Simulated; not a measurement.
# Y2Pt: what a guessed cell relaxes into, part 2 of 3

Aim: relax a trial structure of Y2Pt and see where it ends.

DFT PBE, scalar-relativistic, plane waves, PAW. Earlier steps stand in the parts before.

### Step 3. Coarse relaxation

Contents of input.yaml:

```yaml
crystal:
  lattice:
    - [5.633237, 0.0, 0.0]
    - [-2.816619, 4.878527, 0.0]
    - [0.0, 0.0, 14.0]
  atoms:
    - { symbol: "Y", position: [0.33333333, 0.66666667, 0.5] }
    - { symbol: "Y", position: [0.66666667, 0.33333333, 0.5] }
    - { symbol: Pt, position: [0.0, 0.0, 0.5] }
  periodic: [true, true, false]
basis:
  ecutwfc: 420
kpoints:
  mp_grid: { grid: [6, 6, 1] }
hamiltonian:
  xc: pbe
scf:
  occupations: { method: gaussian, width: 0.1 }
  lower_state_search: "off"
output:
  forces: true
  stress: true
  eigenvalues: true
relax:
  adjacent_minimum: "off"
  f_tol: 0.04
  max_steps: 70
  cell: { stress_2d_tol: 0.16 }
```

Launch:

```sh
$ dft run input.yaml --threads 1 --pin off --max-ram 2048MiB --backend cpu --events-out ev --progress --plain --runs-dir out
```

Standard output:

```text
Warning: crystal.periodic: the lattice vector that does not repeat stood 0.000° off the slab's normal, 14.000 Å along it as the deck builds it. The run solves the slab on a vector along the normal, 23.800 Å long, with every atom where it was (on the deck's vector they left 14.00 Å outside them, and the widest stretch free of ions among them is 0.00 Å). A fractional position that the run reports is one of the run's cell, which starts as this one, and not of the deck's: it goes into a deck with that cell's vectors. The slab on that cell runs as it stands in a deck that lists each atom with its symbol and moment, types crystal.periodic and leaves out crystal.checkpoint, crystal.saddle_side, crystal.structure_sha256, crystal.space_group, crystal.setting, crystal.reduce_to_primitive, crystal.supercell, crystal.defects and each atom's wyckoff. Where those keys changed the vectors of the plane, lay the indices of each lattice_plane and lattice_line anew on these rows. Along the normal they count this vector already. An outside_sphere can name other atoms there (type this run's as sites). In the order of the run's atom list the slab is: crystal.lattice: [[5.633237, 0.0, 0.0], [-2.816619, 4.878527, 0.0], [0.0, -0.0, 23.8]]; position: [0.33333333000000004, 0.66666667, 0.29411764705882354]; position: [0.66666667, 0.33333333, 0.29411764705882354]; position: [0.0, 0.0, 0.29411764705882354];
Warning: RAYON_NUM_THREADS=1 ignored (pool sized by the plan → 1); use --threads N
crystal.periodic: the lattice vector that does not repeat stood 0.000° off the slab's normal, 14.000 Å along it as the deck builds it. The run solves the slab on a vector along the normal, 23.800 Å long, with every atom where it was (on the deck's vector they left 14.00 Å outside them, and the widest stretch free of ions among them is 0.00 Å). A fractional position that the run reports is one of the run's cell, which starts as this one, and not of the deck's: it goes into a deck with that cell's vectors. The slab on that cell runs as it stands in a deck that lists each atom with its symbol and moment, types crystal.periodic and leaves out crystal.checkpoint, crystal.saddle_side, crystal.structure_sha256, crystal.space_group, crystal.setting, crystal.reduce_to_primitive, crystal.supercell, crystal.defects and each atom's wyckoff. Where those keys changed the vectors of the plane, lay the indices of each lattice_plane and lattice_line anew on these rows. Along the normal they count this vector already. An outside_sphere can name other atoms there (type this run's as sites). In the order of the run's atom list the slab is: crystal.lattice: [[5.633237, 0.0, 0.0], [-2.816619, 4.878527, 0.0], [0.0, -0.0, 23.8]]; position: [0.33333333000000004, 0.66666667, 0.29411764705882354]; position: [0.66666667, 0.33333333, 0.29411764705882354]; position: [0.0, 0.0, 0.29411764705882354];
Engine: dft, x86_64-unknown-linux-gnu
Pseudopotentials: kind: paw
Pseudopotential: Y, paw, valence charge 11, recommended cutoff 420 eV (normal), Y.paw
Pseudopotential: Pt, paw, valence charge 18, recommended cutoff 420 eV (normal), Pt.paw
Functional definition: PBE
  parameter kappa = 0.804
  parameter beta = 0.06672455060314922
  exchange = pbe_x(kappa = kappa, mu = beta*pi^2/3)
  correlation = pbe_c(beta = beta)
Crystal: 3 atoms, lattice volume = 654.069 Å³
Basis set: ecut = 420 eV, 12811 PW (Γ), exchange–correlation on 80×80×320 points (8 copies of the dense FFT grid, shifted against one another)
Bands: 24, of which v1, the nominal top of the filled ones, is band 20 counted from 1 (19 counted from 0)
Symmetry: 24 space group operations
Space group: P6/mmm (ITA 191), of the structure as read, at distance tolerance 8.7e-5 Å
k-points: 7 of 36
Non-local potential: Y, projectors of the file, l = 0: 3, l = 1: 2, l = 2: 2, l = 3: 1
Non-local potential: Pt, projectors of the file, l = 0: 3, l = 1: 2, l = 2: 2, l = 3: 1
PAW form: soft (Blöchl's): semilocal exchange-correlation on the pseudo side does not see the compensation charge
PAW one-centre angular grid: Y, 590 points (default); XC on 64 Gauss nodes
PAW one-centre angular grid: Pt, 590 points (default); XC on 64 Gauss nodes
Initial density: superposition of atomic densities (neutral atoms: chi_scale 0, normalization atom), corrected by the library's trained network
Initial wavefunctions: pseudopotential atomic-orbital guess
Functional: x = pbe(κ = 0.804, μ = 0.2195149727645171), c = pbe(β = 0.06672455060314922)
SCF iter   1: F=—  HF=-20217.754552 eV  |F-HF|=—  |Δ(HF+E_count)|=         —  Δρ=2.94e-3  dr2=1.23e-1  ethr=1.77e-3  ⟨swp⟩=10.4  Hψ=1037  notcnv=0
preconditioner: auto → LDOS  [metal: Δε(μ)=0.078 eV  Ē_g=2.537 eV  σ=0.100 eV  W_gap=0.42  n_scr=66 (ndim 8)  ℏωp=5.8 eV  f_vac=0.772  D(μ)=9.63/eV (n_scr^D=54)  β→1.0]
SCF iter   2: F=—  HF=-20217.807150 eV  |F-HF|=—  |Δ(HF+E_count)|=   5.26e-2  Δρ=6.23e-3  dr2=4.52e-1  ethr=3.07e-4  ⟨swp⟩=3.3  Hψ=431  notcnv=0  recentre
SCF iter   3: F=—  HF=-20217.748023 eV  |F-HF|=—  |Δ(HF+E_count)|=   5.91e-2  Δρ=1.26e-3  dr2=2.21e-2  ethr=3.07e-4  ⟨swp⟩=3.0  Hψ=389  notcnv=0
SCF iter   4: F=—  HF=-20217.747863 eV  |F-HF|=—  |Δ(HF+E_count)|=   1.61e-4  Δρ=3.87e-4  dr2=9.88e-4  ethr=5.52e-5  ⟨swp⟩=2.4  Hψ=294  notcnv=0
SCF iter   5: F=—  HF=-20217.748697 eV  |F-HF|=—  |Δ(HF+E_count)|=   8.35e-4  Δρ=1.73e-4  dr2=2.42e-4  ethr=2.47e-6  ⟨swp⟩=3.4  Hψ=341  notcnv=0
SCF iter   6: F=—  HF=-20217.748834 eV  |F-HF|=—  |Δ(HF+E_count)|=   1.37e-4  Δρ=5.14e-5  dr2=1.28e-5  ethr=6.04e-7  ⟨swp⟩=3.0  Hψ=283  notcnv=0
SCF iter   7: F=—  HF=-20217.748902 eV  |F-HF|=—  |Δ(HF+E_count)|=   6.76e-5  Δρ=3.42e-5  dr2=1.72e-5  ethr=3.19e-8  ⟨swp⟩=3.3  Hψ=357  notcnv=0
SCF iter   8: F=—  HF=-20217.748901 eV  |F-HF|=—  |Δ(HF+E_count)|=   1.57e-7  Δρ=1.21e-5  dr2=2.43e-6  ethr=3.19e-8  ⟨swp⟩=2.4  Hψ=229  notcnv=0
SCF iter   9: F=-20217.748901 eV  HF=-20217.748901 eV  |F-HF|=3.04e-8  |Δ(HF+E_count)|=   1.31e-7  Δρ=2.24e-6  dr2=6.42e-8  ethr=2.50e-10  ⟨swp⟩=10.3  Hψ=1100  notcnv=0
SCF 1 converged in 9 iterations: F = -20217.748901 eV  dr2 = 6.42e-8
relax step   1: F+E_penalty+E_count = -20217.74890136 eV  Δ(F+E_penalty+E_count) = +0.000e0 eV  max|allowed force component| = 1.850e-17 eV/Å  Δτ_max = 0.0000 Å  P = -4.690 N/m  Ω = 654.069 Å³  fix = [c, alpha, beta]  reactions: c -0.000 N/m  (9 SCF iters, dr2 threshold 1.00e-7 eV, accepted)
Crystal: 3 atoms, lattice volume = 591.852 Å³
Basis set: ecut = 420 eV, 11545 PW (Γ), exchange–correlation on 80×80×320 points (8 copies of the dense FFT grid, shifted against one another)
Initial density: handed on by an earlier stage of this run
Initial wavefunctions: those handed on with the density
iter 1 solved again at ethr=7.28e-4 eV; its pass at ethr=3.10e-3 eV (dr2=2.91e-1 eV) is discarded
SCF iter   1: F=—  HF=-20218.431947 eV  |F-HF|=—  |Δ(HF+E_count)|=         —  Δρ=4.73e-3  dr2=2.92e-1  ethr=7.28e-4  ⟨swp⟩=1.6  Hψ=1352  notcnv=0
preconditioner: auto → LDOS  [metal: Δε(μ)=0.041 eV  Ē_g=2.896 eV  σ=0.100 eV  W_gap=0.23  n_scr=66 (ndim 8)  ℏωp=6.1 eV  f_vac=0.768  D(μ)=7.47/eV (n_scr^D=40)  β→1.0]
SCF iter   2: F=—  HF=-20218.544927 eV  |F-HF|=—  |Δ(HF+E_count)|=   1.13e-1  Δρ=1.01e-2  dr2=1.04e0  ethr=7.28e-4  ⟨swp⟩=2.9  Hψ=350  notcnv=0  recentre
SCF iter   3: F=—  HF=-20218.390606 eV  |F-HF|=—  |Δ(HF+E_count)|=   1.54e-1  Δρ=1.49e-3  dr2=3.28e-2  ethr=7.28e-4  ⟨swp⟩=3.0  Hψ=445  notcnv=0
SCF iter   4: F=—  HF=-20218.386785 eV  |F-HF|=—  |Δ(HF+E_count)|=   3.82e-3  Δρ=2.99e-4  dr2=1.68e-3  ethr=8.19e-5  ⟨swp⟩=2.4  Hψ=247  notcnv=0
SCF iter   5: F=—  HF=-20218.387057 eV  |F-HF|=—  |Δ(HF+E_count)|=   2.71e-4  Δρ=2.17e-4  dr2=6.08e-4  ethr=4.21e-6  ⟨swp⟩=3.1  Hψ=306  notcnv=0
SCF iter   6: F=—  HF=-20218.387019 eV  |F-HF|=—  |Δ(HF+E_count)|=   3.80e-5  Δρ=4.26e-5  dr2=6.43e-6  ethr=1.52e-6  ⟨swp⟩=2.9  Hψ=247  notcnv=0
SCF iter   7: F=—  HF=-20218.387085 eV  |F-HF|=—  |Δ(HF+E_count)|=   6.66e-5  Δρ=1.82e-5  dr2=1.96e-6  ethr=1.61e-8  ⟨swp⟩=4.0  Hψ=384  notcnv=0
SCF iter   8: F=-20218.387087 eV  HF=-20218.387087 eV  |F-HF|=2.88e-8  |Δ(HF+E_count)|=   2.06e-6  Δρ=4.34e-6  dr2=2.13e-7  ethr=7.50e-10  ⟨swp⟩=9.6  Hψ=1132  notcnv=0
SCF 2 converged in 8 iterations: F = -20218.387087 eV  dr2 = 2.13e-7
relax step   2: F+E_penalty+E_count = -20218.38708746 eV  Δ(F+E_penalty+E_count) = -6.382e-1 eV  max|allowed force component| = 1.480e-16 eV/Å  Δτ_max = 0.0000 Å  P = -2.783 N/m  Ω = 591.852 Å³  energy of the carried Pulay correction = +8.479e-4 eV  fix = [c, alpha, beta]  reactions: c -0.000 N/m  (8 SCF iters, dr2 threshold 3.00e-7 eV, accepted)
Crystal: 3 atoms, lattice volume = 532.743 Å³
Basis set: ecut = 420 eV, 10549 PW (Γ), exchange–correlation on 80×80×320 points (8 copies of the dense FFT grid, shifted against one another)
iter 1 solved again at ethr=1.02e-3 eV; its pass at ethr=3.10e-3 eV (dr2=4.07e-1 eV) is discarded
SCF iter   1: F=—  HF=-20218.657943 eV  |F-HF|=—  |Δ(HF+E_count)|=         —  Δρ=5.75e-3  dr2=4.11e-1  ethr=1.02e-3  ⟨swp⟩=1.7  Hψ=1319  notcnv=0
preconditioner: auto → LDOS  [metal: Δε(μ)=0.067 eV  Ē_g=3.342 eV  σ=0.100 eV  W_gap=0.36  n_scr=54 (ndim 8)  ℏωp=6.4 eV  f_vac=0.769  D(μ)=4.49/eV (n_scr^D=8)  β→1.0]
SCF iter   2: F=—  HF=-20218.732281 eV  |F-HF|=—  |Δ(HF+E_count)|=   7.43e-2  Δρ=1.04e-2  dr2=9.38e-1  ethr=1.02e-3  ⟨swp⟩=3.1  Hψ=381  notcnv=0  recentre
SCF iter   3: F=—  HF=-20218.589330 eV  |F-HF|=—  |Δ(HF+E_count)|=   1.43e-1  Δρ=2.52e-3  dr2=7.26e-2  ethr=1.02e-3  ⟨swp⟩=3.0  Hψ=419  notcnv=0
SCF iter   4: F=—  HF=-20218.577502 eV  |F-HF|=—  |Δ(HF+E_count)|=   1.18e-2  Δρ=3.52e-4  dr2=6.33e-4  ethr=1.82e-4  ⟨swp⟩=3.0  Hψ=274  notcnv=0
SCF iter   5: F=—  HF=-20218.578017 eV  |F-HF|=—  |Δ(HF+E_count)|=   5.15e-4  Δρ=1.23e-4  dr2=1.66e-4  ethr=1.58e-6  ⟨swp⟩=4.4  Hψ=430  notcnv=0
SCF iter   6: F=—  HF=-20218.578059 eV  |F-HF|=—  |Δ(HF+E_count)|=   4.19e-5  Δρ=5.51e-5  dr2=3.55e-5  ethr=4.15e-7  ⟨swp⟩=2.3  Hψ=232  notcnv=0
iter 7 did not close the SCF: its close was put off until two iterations running show no level that it waits for move by more than its bar (scf_convergence_deferred on its scf_iter line)
SCF iter   7: F=-20218.578063 eV  HF=-20218.578062 eV  |F-HF|=3.05e-7  |Δ(HF+E_count)|=   3.98e-6  Δρ=1.01e-5  dr2=2.25e-7  ethr=7.50e-10  ⟨swp⟩=12.4  Hψ=1364  notcnv=0
SCF iter   8: F=-20218.578063 eV  HF=-20218.578063 eV  |F-HF|=5.44e-9  |Δ(HF+E_count)|=   2.91e-7  Δρ=3.45e-6  dr2=8.74e-8  ethr=5.64e-10  ⟨swp⟩=4.6  Hψ=799  notcnv=0
SCF 3 converged in 8 iterations: F = -20218.578063 eV  dr2 = 8.74e-8
relax step   3: F+E_penalty+E_count = -20218.57806278 eV  Δ(F+E_penalty+E_count) = -1.910e-1 eV  max|allowed force component| = 1.604e-16 eV/Å  Δτ_max = 0.0000 Å  P = +0.497 N/m  Ω = 532.743 Å³  energy of the carried Pulay correction = +1.736e-3 eV  fix = [c, alpha, beta]  reactions: c +0.000 N/m  (8 SCF iters, dr2 threshold 3.00e-7 eV, accepted)
Crystal: 3 atoms, lattice volume = 541.120 Å³
Basis set: ecut = 420 eV, 10669 PW (Γ), exchange–correlation on 80×80×320 points (8 copies of the dense FFT grid, shifted against one another)
iter 1 solved again at ethr=3.27e-5 eV; its pass at ethr=3.10e-3 eV (dr2=1.31e-2 eV) is discarded
SCF iter   1: F=—  HF=-20218.584483 eV  |F-HF|=—  |Δ(HF+E_count)|=         —  Δρ=9.90e-4  dr2=1.34e-2  ethr=3.27e-5  ⟨swp⟩=2.7  Hψ=1173  notcnv=0
preconditioner: auto → LDOS  [metal: Δε(μ)=0.041 eV  Ē_g=3.404 eV  σ=0.100 eV  W_gap=0.22  n_scr=66 (ndim 8)  ℏωp=6.4 eV  f_vac=0.775  D(μ)=5.05/eV (n_scr^D=8)  β→1.0]
SCF iter   2: F=—  HF=-20218.585372 eV  |F-HF|=—  |Δ(HF+E_count)|=   8.89e-4  Δρ=1.66e-3  dr2=2.45e-2  ethr=3.27e-5  ⟨swp⟩=2.4  Hψ=321  notcnv=0
SCF iter   3: F=—  HF=-20218.582133 eV  |F-HF|=—  |Δ(HF+E_count)|=   3.24e-3  Δρ=4.33e-4  dr2=1.79e-3  ethr=3.27e-5  ⟨swp⟩=3.0  Hψ=251  notcnv=0
SCF iter   4: F=—  HF=-20218.581894 eV  |F-HF|=—  |Δ(HF+E_count)|=   2.39e-4  Δρ=5.99e-5  dr2=1.78e-5  ethr=4.47e-6  ⟨swp⟩=3.0  Hψ=258  notcnv=0
SCF iter   5: F=—  HF=-20218.581947 eV  |F-HF|=—  |Δ(HF+E_count)|=   5.29e-5  Δρ=1.46e-5  dr2=1.76e-6  ethr=4.46e-8  ⟨swp⟩=4.1  Hψ=402  notcnv=0
iter 6 did not close the SCF: its close was put off until two iterations running show no level that it waits for move by more than its bar (scf_convergence_deferred on its scf_iter line)
SCF iter   6: F=-20218.581948 eV  HF=-20218.581948 eV  |F-HF|=4.57e-8  |Δ(HF+E_count)|=   1.69e-6  Δρ=5.30e-6  dr2=2.56e-7  ethr=7.50e-10  ⟨swp⟩=13.1  Hψ=1080  notcnv=0
iter 7 did not close the SCF: its close was put off until two iterations running show no level that it waits for move by more than its bar (scf_convergence_deferred on its scf_iter line)
SCF iter   7: F=-20218.581948 eV  HF=-20218.581948 eV  |F-HF|=2.27e-9  |Δ(HF+E_count)|=   1.18e-7  Δρ=1.67e-6  dr2=3.56e-8  ethr=6.41e-10  ⟨swp⟩=4.4  Hψ=699  notcnv=0
SCF iter   8: F=-20218.581948 eV  HF=-20218.581948 eV  |F-HF|=2.16e-9  |Δ(HF+E_count)|=   2.11e-8  Δρ=3.62e-7  dr2=1.35e-9  ethr=8.90e-11  ⟨swp⟩=4.1  Hψ=639  notcnv=0
SCF 4 converged in 8 iterations: F = -20218.581948 eV  dr2 = 1.35e-9
relax step   4: F+E_penalty+E_count = -20218.58194835 eV  Δ(F+E_penalty+E_count) = -3.886e-3 eV  max|allowed force component| = 1.789e-16 eV/Å  Δτ_max = 0.0000 Å  P = -0.107 N/m  Ω = 541.120 Å³  energy of the carried Pulay correction = +1.605e-3 eV  fix = [c, alpha, beta]  reactions: c -0.000 N/m  (8 SCF iters, dr2 threshold 3.00e-7 eV, accepted)
Basis set: ecut = 420 eV, 10669 PW (Γ), exchange–correlation on 72×72×320 points (8 copies of the dense FFT grid, shifted against one another)
Initial wavefunctions: pseudopotential atomic-orbital guess (no wavefunctions were taken with the density)
iter 1 solved again at ethr=2.06e-7 eV; its pass at ethr=3.10e-3 eV (dr2=8.25e-5 eV) is discarded
SCF iter   1: F=—  HF=-20218.580377 eV  |F-HF|=—  |Δ(HF+E_count)|=         —  Δρ=1.03e-4  dr2=8.57e-6  ethr=2.06e-7  ⟨swp⟩=7.1  Hψ=1893  notcnv=0
preconditioner: auto → LDOS  [metal: Δε(μ)=0.062 eV  Ē_g=3.386 eV  σ=0.100 eV  W_gap=0.32  n_scr=66 (ndim 8)  ℏωp=6.4 eV  f_vac=0.774  D(μ)=4.68/eV (n_scr^D=8)  β→1.0]
SCF iter   2: F=—  HF=-20218.580392 eV  |F-HF|=—  |Δ(HF+E_count)|=   1.50e-5  Δρ=2.22e-5  dr2=2.22e-6  ethr=2.14e-8  ⟨swp⟩=3.0  Hψ=344  notcnv=0
SCF iter   3: F=—  HF=-20218.580278 eV  |F-HF|=—  |Δ(HF+E_count)|=   1.14e-4  Δρ=2.06e-5  dr2=3.78e-6  ethr=5.55e-9  ⟨swp⟩=3.1  Hψ=361  notcnv=0
SCF iter   4: F=—  HF=-20218.580278 eV  |F-HF|=—  |Δ(HF+E_count)|=   3.68e-7  Δρ=7.71e-6  dr2=4.90e-7  ethr=5.55e-9  ⟨swp⟩=2.9  Hψ=223  notcnv=0
SCF iter   5: F=—  HF=-20218.580278 eV  |F-HF|=—  |Δ(HF+E_count)|=   7.42e-8  Δρ=2.33e-6  dr2=4.52e-8  ethr=1.22e-9  ⟨swp⟩=2.9  Hψ=244  notcnv=0
SCF iter   6: F=-20218.580278 eV  HF=-20218.580278 eV  |F-HF|=1.01e-9  |Δ(HF+E_count)|=   2.31e-9  Δρ=2.60e-7  dr2=1.65e-10  ethr=1.00e-12  ⟨swp⟩=11.3  Hψ=1293  notcnv=0
SCF 5 converged in 6 iterations: F = -20218.580278 eV  dr2 = 1.65e-10
relax step   5: F+E_penalty+E_count = -20218.58027801 eV  Δ(F+E_penalty+E_count) = +1.670e-3 eV  max|allowed force component| = 2.035e-16 eV/Å  Δτ_max = 0.0000 Å  P = -0.110 N/m  Ω = 541.120 Å³  fix = [c, alpha, beta]  reactions: c -0.000 N/m  stress off target by 1.10e-1 N/m on what of the cell is left free  SCF on the basis re-selected at this cell (its energy is not comparable with the rows above)  (6 SCF iters)
basis re-selected at this cell: Δ(F+E_penalty+E_count) = +1.670e-3 eV, ΔP = -0.002 N/m vs the last step (what re-selecting the basis moved, of the pressure what is left beyond the Pulay correction that the steps carried, after the strain that the cell walked since its last selection, with what the two solves' SCF thresholds leave and, on support functions, any second-order correction that the steps lacked; it is no measure of the basis error at this ecutwfc). The dense FFT grid was sized anew with the basis: this SCF ran on 36×36×160 points, the steps before it on 40×40×160, so part of this shift can come from that change (see relax.cell in the input reference). This SCF's stress stands 1.10e-1 N/m from its target on what of the cell is left free (relax.cell.stress_2d_tol is 1.60e-1 N/m) and its largest allowed force component is 2.04e-16 eV/Å (relax.f_tol is 4.00e-2 eV/Å): within both
SCF converged after 6 iterations
Free energy (F): -20218.580278 eV
Harris-Foulkes:  -20218.580278 eV  (|F-HF|=1.01e-9)
Internal energy: -20218.556889 eV  (E = F + TS)
E sigma→0 (E₀):  -20218.568583 eV
Entropy (-TS):   -0.023389 eV (-7.796 meV/atom)
Fermi energy:    -3.709485 eV
--- Per-component energies (eV) ---
  E_band       = -1147.975767
  E_kinetic    = 1250.514686
  E_local      = -37210.895963  (includes V_loc(G=0)·N_el)
  E_nonlocal   = 300.726223
  E_hartree    = 17804.395160
  E_xc         = -607.941350
  E_vxc        = -700.140672  (∫ρ·V_xc dr)
  E_paw        = -15105.393329  (= ΣΔE_a)
  E_vpaw       = -396.970104  (= ΣTr[D̂ρ^β])
  E_aug_tail   = 0.000207  (compensation charges beyond the density's cutoff)
  E_ewald      = 13350.037479
  E_smearing   = -0.023389  (= −TS)
  E_closure    = 0.000000  (closes the sum)
  Σ components = -20218.580278   (vs F -20218.580278, Δ=0.00e0)
--- Forces (eV/Å), atoms counted from 1 ---
  atom   1  Y      0.00000000     0.00000000     0.00000000
  atom   2  Y     -0.00000000    -0.00000000     0.00000000
  atom   3  Pt     0.00000000     0.00000000     0.00000000
  max |Σ_I F_I| component: 5.55e-17 eV/Å
--- 2D stress c σ (N/m, compression-positive) ---
       -0.109569       0.000000       0.000000
        0.000000      -0.109569       0.000000
        0.000000       0.000000       0.000000
  P = ½ c Tr σ = -0.1096 N/m
--- Band table (eV; the first three rows and the last of 7) ---
  k-point 0: bands = ["-101.8599", "-56.1589", "-56.1589", "-55.8460", "-46.8912", "-46.6024", "-27.2914", "-27.2914", "-27.0305", "-26.7453", "-26.2948", "-26.2948", "-8.8547", "-6.5970", "-6.5970", "-6.3444", "-6.3444", "-5.9800", "-3.7150", "-3.7150", "-3.4538", "-3.1719", "-3.1719", "-3.0295"]
  k-point 1: bands = ["-101.8599", "-56.1590", "-56.1589", "-55.8460", "-46.8741", "-46.6200", "-27.3113", "-27.2416", "-27.0142", "-26.7624", "-26.3505", "-26.2689", "-8.5209", "-6.8243", "-6.7156", "-6.4126", "-6.3765", "-5.9373", "-4.2615", "-3.6341", "-3.5555", "-3.0593", "-2.9693", "-2.8866"]
  k-point 2: bands = ["-101.8599", "-56.1593", "-56.1589", "-55.8460", "-46.8300", "-46.6648", "-27.3483", "-27.1345", "-26.9718", "-26.8066", "-26.4665", "-26.2199", "-7.7815", "-7.3598", "-6.8997", "-6.5372", "-6.3943", "-5.8337", "-4.8300", "-3.8905", "-3.7488", "-2.8496", "-2.7582", "-2.1987"]
  k-point 6: bands = ["-101.8599", "-56.1592", "-56.1592", "-55.8460", "-46.7477", "-46.7477", "-27.4363", "-26.8898", "-26.8898", "-26.7948", "-26.7948", "-26.1355", "-7.5801", "-7.4906", "-7.4906", "-6.4755", "-6.4755", "-5.6950", "-4.4331", "-3.6536", "-3.6536", "-2.5671", "-1.9980", "-1.9980"]
--- Relaxed structure (4 steps of the walk, 4 accepted, 1 SCFs on fresh bases) ---
  F+E_penalty+E_count = -20218.58027801 eV   max|allowed force component| = 2.035e-16 eV/Å   (the final SCF, on the basis selected at the relaxed cell)
  cell:  # Å, volume = 541.1196 Å³
    - [5.123807992085627, 2.625694360684817e-7, 0.0]
    - [-2.561904223434616, 4.437347753975171, 0.0]
    - [0.0, 0.0, 23.8]
  atoms:
    - { symbol: Y, position: [0.33333333333333337, 0.6666666666666667, 0.2941176470588235] }
    - { symbol: Y, position: [0.6666666666666667, 0.3333333333333333, 0.2941176470588235] }
    - { symbol: Pt, position: [-6.903039277106171e-35, 1.1075687754821856e-34, 0.2941176470588235] }
```

Run time: 28 s. Hardware: 1 thread of Intel Xeon 6975P-C (Granite Rapids), shared host; peak memory 0.71 GiB.

Step by step:

```tsv
step	energy from step 1 (eV/cell)	largest force component (eV/Å)	area (Å²)
1	0.0000	0.0000	27.482
2	-0.6382	0.0000	24.868
3	-0.8292	0.0000	22.384
4	-0.8330	0.0000	22.736
5	-0.8314	0.0000	22.736
```

Step 1 is the start. The plane-wave basis is chosen anew at step 5, where the geometry repeats and the energy can jump. The program itself set the box along c to 23.8 Å, to cut off the images.

```tsv
	before	after
a (Å)	5.633	5.124
b (Å)	5.633	5.124
γ (°)	120.0	120.0
area (Å²/atom)	9.16	7.58
thickness between outermost nuclei (Å)	0.00	0.00
shortest distance (Å)	3.252	2.958
layer group	p6/mmm (No. 80)	p6/mmm (No. 80)
```

[end of part 2 of 3]
